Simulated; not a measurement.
# ClF3Zr: molecular dynamics, part 2 of 2

The plan is to follow the molecule's vibrations and see whether its bonds hold. The start is relaxed first. Runs: 250 steps of 2 fs under a Nosé-Hoover thermostat at 400 K; 250 steps of 1 fs at constant energy, with velocities drawn for 300 K.

RKS PBE-D4/def2-SVP. Earlier steps stand in the parts before.

### 8 Run 2

250 steps of 1 fs at constant energy, with velocities drawn for 300 K, starting from the last frame of an earlier run, with new velocities.

The input, input.yaml:

```yaml
crystal:
  periodic: [false, false, false]
  atoms:
    - { symbol: Zr, position_ang: [-0.003998, 0.003886, 0.039395] }
    - { symbol: Cl, position_ang: [0.058454, 0.105091, 2.377733] }
    - { symbol: F, position_ang: [1.779984, -0.122354, -0.622055] }
    - { symbol: F, position_ang: [-1.01272, 1.493962, -0.62029] }
    - { symbol: F, position_ang: [-0.853571, -1.586363, -0.682781] }
basis:
  gaussian: { orbitals: def2-SVP }
hamiltonian:
  xc: pbe
  dispersion: d4
md:
  timestep: 1.0
  n_steps: 250
  ensemble: nve
  temperature: 300.0
  initial_velocities: maxwell_boltzmann
  seed: 714863
```

Launch:

```sh
$ dft run input.yaml --threads 2 --pin off --max-ram 3072MiB --backend cpu --events-out ev --progress --plain --runs-dir out
```

Standard output (excerpt; [...] marks lines left out):

```text
Warning: RAYON_NUM_THREADS=2 ignored (pool sized by the plan → 2); use --threads N
[...]
Functional definition: PBE
[...]
917 factors; their error is unknown
[...]
mean field -21940.31366106 eV, -806.2916553651 hartree, gradient 3.2e-5 eV, S^2 0.000000; 0 other end points of the search recorded, 0 dependent functions left out
[...]
reference -21940.31373544 eV, -806.2916580985 hartree; 28, 28 occupied and 63, 63 virtual orbitals, 917 factors
md step     0: t =     0.00 fs  T =   300.0 K  F+E_penalty+E_count = -21940.42317499 eV  E_kin = 0.116334 eV  conserved = -21940.30684099 eV  (27 SCF iters)
[...]
md step    19: t =    19.00 fs  T =   135.3 K  F+E_penalty+E_count = -21940.35911637 eV  E_kin = 0.052471 eV  conserved = -21940.30664576 eV  (29 SCF iters)
[...]
md step    38: t =    38.00 fs  T =    72.1 K  F+E_penalty+E_count = -21940.33456574 eV  E_kin = 0.027975 eV  conserved = -21940.30659047 eV  (30 SCF iters)
[...]
md step    57: t =    57.00 fs  T =   226.7 K  F+E_penalty+E_count = -21940.39469995 eV  E_kin = 0.087914 eV  conserved = -21940.30678612 eV  (30 SCF iters)
[...]
md step    74: t =    74.00 fs  T =   386.6 K  F+E_penalty+E_count = -21940.45686942 eV  E_kin = 0.149919 eV  conserved = -21940.30694996 eV  (29 SCF iters)
md step    75: t =    75.00 fs  T =   395.9 K  F+E_penalty+E_count = -21940.46046996 eV  E_kin = 0.153505 eV  conserved = -21940.30696494 eV  (29 SCF iters)
```

### 9 More of the same log: dynamics from the last frame of an earlier run

Output, continued (excerpt; [...] marks lines left out):

```text
md step    76: t =    76.00 fs  T =   396.9 K  F+E_penalty+E_count = -21940.46087877 eV  E_kin = 0.153914 eV  conserved = -21940.30696451 eV  (28 SCF iters)
[...]
md step   100: t =   100.00 fs  T =   352.4 K  F+E_penalty+E_count = -21940.44354546 eV  E_kin = 0.136663 eV  conserved = -21940.30688257 eV  (29 SCF iters)
[...]
md step   124: t =   124.00 fs  T =   278.9 K  F+E_penalty+E_count = -21940.41509323 eV  E_kin = 0.108143 eV  conserved = -21940.30695007 eV  (29 SCF iters)
[...]
md step   148: t =   148.00 fs  T =   257.1 K  F+E_penalty+E_count = -21940.40654573 eV  E_kin = 0.099679 eV  conserved = -21940.30686662 eV  (29 SCF iters)
[...]
md step   170: t =   170.00 fs  T =   351.0 K  F+E_penalty+E_count = -21940.44302910 eV  E_kin = 0.136115 eV  conserved = -21940.30691438 eV  (29 SCF iters)
md step   171: t =   171.00 fs  T =   365.9 K  F+E_penalty+E_count = -21940.44883692 eV  E_kin = 0.141897 eV  conserved = -21940.30693993 eV  (29 SCF iters)
```

### 10 The output, continued: dynamics from the last frame of an earlier run

Output, continued (excerpt; [...] marks lines left out):

```text
md step   172: t =   172.00 fs  T =   373.6 K  F+E_penalty+E_count = -21940.45181596 eV  E_kin = 0.144864 eV  conserved = -21940.30695236 eV  (29 SCF iters)
[...]
md step   191: t =   191.00 fs  T =   328.8 K  F+E_penalty+E_count = -21940.43435299 eV  E_kin = 0.127513 eV  conserved = -21940.30684046 eV  (29 SCF iters)
[...]
md step   210: t =   210.00 fs  T =   157.3 K  F+E_penalty+E_count = -21940.36762055 eV  E_kin = 0.061007 eV  conserved = -21940.30661395 eV  (29 SCF iters)
[...]
md step   229: t =   229.00 fs  T =   112.2 K  F+E_penalty+E_count = -21940.35012853 eV  E_kin = 0.043499 eV  conserved = -21940.30662987 eV  (29 SCF iters)
[...]
md step   248: t =   248.00 fs  T =   208.3 K  F+E_penalty+E_count = -21940.38757999 eV  E_kin = 0.080755 eV  conserved = -21940.30682473 eV  (30 SCF iters)
md step   249: t =   249.00 fs  T =   189.5 K  F+E_penalty+E_count = -21940.38029984 eV  E_kin = 0.073500 eV  conserved = -21940.30679985 eV  (28 SCF iters)
[...]
md step   250: t =   250.00 fs  T =   168.9 K  F+E_penalty+E_count = -21940.37225874 eV  E_kin = 0.065487 eV  conserved = -21940.30677217 eV  (28 SCF iters)
Total energy: -21940.37233291 eV, -806.2938115159 hartree
Atom 0 at     0.010216    -0.007295     0.042078 Å, force     1.248406     0.048523    -0.707167 eV/Å
Atom 1 at     0.047400     0.120011     2.381961 Å, force    -0.040678    -0.080316     0.173597 eV/Å
Atom 2 at     1.848673    -0.132913    -0.644711 Å, force    -1.287927     0.237943     0.445545 eV/Å
Atom 3 at    -1.056768     1.418763    -0.616562 Å, force     0.194331     0.200183    -0.008595 eV/Å
Atom 4 at    -0.925836    -1.474756    -0.684622 Å, force    -0.114132    -0.406334     0.096620 eV/Å
Dipole moment:     0.000037     0.022432     0.032409 e Å
```

Run time: 2.6 min. Hardware: 2 threads of AMD EPYC 9R45 (Zen 5), shared host; peak memory 0.15 GiB.

### 11 The trajectory

The trajectory, every 10 steps (energies from step 0):

```tsv
time (fs)	T (K)	potential energy change (meV/atom)	total energy change (meV/atom)
0.0	300	0.0	0.00
10.0	199	7.9	0.02
20.0	156	11.2	0.03
30.0	243	4.4	-0.01
40.0	78	17.2	0.05
50.0	271	2.2	-0.01
60.0	174	9.8	0.03
70.0	287	1.0	0.01
80.0	329	-2.2	0.00
90.0	224	6.0	0.03
100.0	352	-4.1	-0.01
110.0	141	12.4	0.04
120.0	246	4.2	0.00
130.0	142	12.3	0.03
140.0	135	12.8	0.02
150.0	244	4.3	0.00
160.0	125	13.6	0.05
170.0	351	-4.0	-0.01
180.0	235	5.1	0.04
190.0	309	-0.7	0.01
200.0	309	-0.7	0.01
210.0	157	11.1	0.05
220.0	315	-1.2	-0.02
230.0	91	16.3	0.05
240.0	203	7.5	0.00
250.0	169	10.2	0.01
```

time (fs), T (K) and a bar:
```
      0.0        300 ###################
     11.0        175 #####
     22.0        203 ########
     33.0        165 ####
     43.0        130 
     54.0        270 ################
     65.0        160 ###
     76.0        397 ##############################
     87.0        194 #######
     98.0        358 ##########################
    109.0        158 ###
    120.0        246 #############
    130.0        142 #
    141.0        161 ###
    152.0        217 ##########
    163.0        163 ####
    174.0        366 ###########################
    185.0        211 #########
    196.0        364 ##########################
    207.0        167 ####
    217.0        282 #################
    228.0        139 #
    239.0        182 ######
    250.0        169 ####
```

Maxima of the velocity power spectrum (cm⁻¹, relative height; resolution about 270 cm⁻¹): 170 (88), 700 (100).

### 12 Snapshots as a file

Positions (Å) and forces (eV/Å):

```xyz
5
time_fs=31.0 T=220 dE=0.0312
Zr    0.017    0.015    0.031   -1.564   -0.388    0.327
Cl    0.068    0.080    2.399   -0.041   -0.016   -0.166
F     1.774   -0.131   -0.580    1.060    0.119   -0.470
F    -1.073    1.414   -0.676    0.311    0.157    0.036
F    -0.908   -1.506   -0.666    0.235    0.128    0.275
5
time_fs=62.0 T=152 dE=0.0577
Zr   -0.006    0.005    0.031    2.144    0.792    0.073
Cl    0.063    0.050    2.389   -0.095    0.023   -0.060
F     1.857   -0.057   -0.612   -1.409    0.087    0.382
F    -1.016    1.420   -0.719   -0.024    0.340   -0.023
F    -0.928   -1.481   -0.574   -0.617   -1.241   -0.371
5
time_fs=94.0 T=308 dE=-0.0030
Zr    0.003    0.000    0.027   -1.250   -0.872   -0.364
Cl    0.042    0.029    2.368    0.017    0.101    0.167
F     1.766    0.055   -0.632    0.497   -0.090   -0.185
F    -0.889    1.509   -0.729    0.053   -0.124    0.163
F    -0.966   -1.619   -0.485    0.682    0.984    0.219
5
time_fs=125.0 T=269 dE=0.0119
Zr   -0.018   -0.018    0.010   -0.376    0.229    0.608
Cl    0.021    0.031    2.374    0.039    0.080   -0.156
F     1.727    0.101   -0.675    0.645   -0.206   -0.205
F    -0.779    1.581   -0.691   -0.267   -0.108    0.010
F    -0.899   -1.654   -0.411   -0.042    0.005   -0.256
5
time_fs=156.0 T=150 dE=0.0583
Zr   -0.034   -0.019    0.024    2.083    0.760   -0.488
Cl    0.008    0.053    2.360    0.023    0.036    0.196
F     1.781    0.045   -0.735   -1.356   -0.187    0.657
F    -0.789    1.596   -0.640   -0.305   -0.106   -0.037
F    -0.842   -1.651   -0.441   -0.446   -0.503   -0.327
5
time_fs=188.0 T=265 dE=0.0135
Zr    0.009    0.002    0.026   -1.839   -0.897    0.054
Cl    0.008    0.088    2.381    0.091   -0.015   -0.032
F     1.720   -0.079   -0.699    1.146    0.074   -0.387
F    -0.918    1.552   -0.602    0.153   -0.217   -0.001
F    -0.858   -1.646   -0.566    0.448    1.054    0.366
5
time_fs=219.0 T=311 dE=-0.0042
Zr    0.014   -0.002    0.029    0.346    0.321    0.368
Cl    0.024    0.114    2.397    0.023   -0.093   -0.176
F     1.784   -0.153   -0.677   -0.096    0.213    0.047
F    -1.028    1.460   -0.589    0.102    0.197   -0.133
F    -0.867   -1.511   -0.647   -0.376   -0.638   -0.106
5
time_fs=250.0 T=169 dE=0.0509
Zr    0.010   -0.007    0.042    1.248    0.049   -0.707
Cl    0.047    0.120    2.382   -0.041   -0.080    0.174
F     1.849   -0.133   -0.645   -1.288    0.238    0.446
F    -1.057    1.419   -0.617    0.194    0.200   -0.009
F    -0.926   -1.475   -0.685   -0.114   -0.406    0.097
```

Reading of run 2. The temperature starts at 300 K and averages 218 K in the second half, where it ranges from 57 to 374 K. The total energy strays from its start by at most 0.05 meV/atom, 0.3 % of the mean kinetic energy, so a step of 1 fs is short enough over this time. No bond forms or breaks.

### 13 Outcome

This closing draws on all 2 parts.

| quantity | value |
| --- | --- |
| relaxation of the start | 3 moves, 0.427 eV lower |
| run 1: length | 250 steps of 2 fs |
| run 1: temperature, first and last step | 400 and 439 K |
| run 1: temperature, second half | mean 459 K, from 155 to 944 K |
| run 1: potential energy, second half | +39 meV/atom from this run's first step |
| run 1: largest change of the conserved energy | 0.80 meV/atom |
| run 1: bonds formed or broken | 0 |
| run 2: length | 250 steps of 1 fs |
| run 2: temperature, first and last step | 300 and 169 K |
| run 2: temperature, second half | mean 218 K, from 57 to 374 K |
| run 2: potential energy, second half | +6 meV/atom from this run's first step |
| run 2: largest change of the total energy | 0.05 meV/atom |
| run 2: bonds formed or broken | 0 |

In words: Mean temperatures of the second halves: 459 K, 218 K. No bond formed or broke in any run. Averages from a run of 250 fs with 5 atoms are rough.
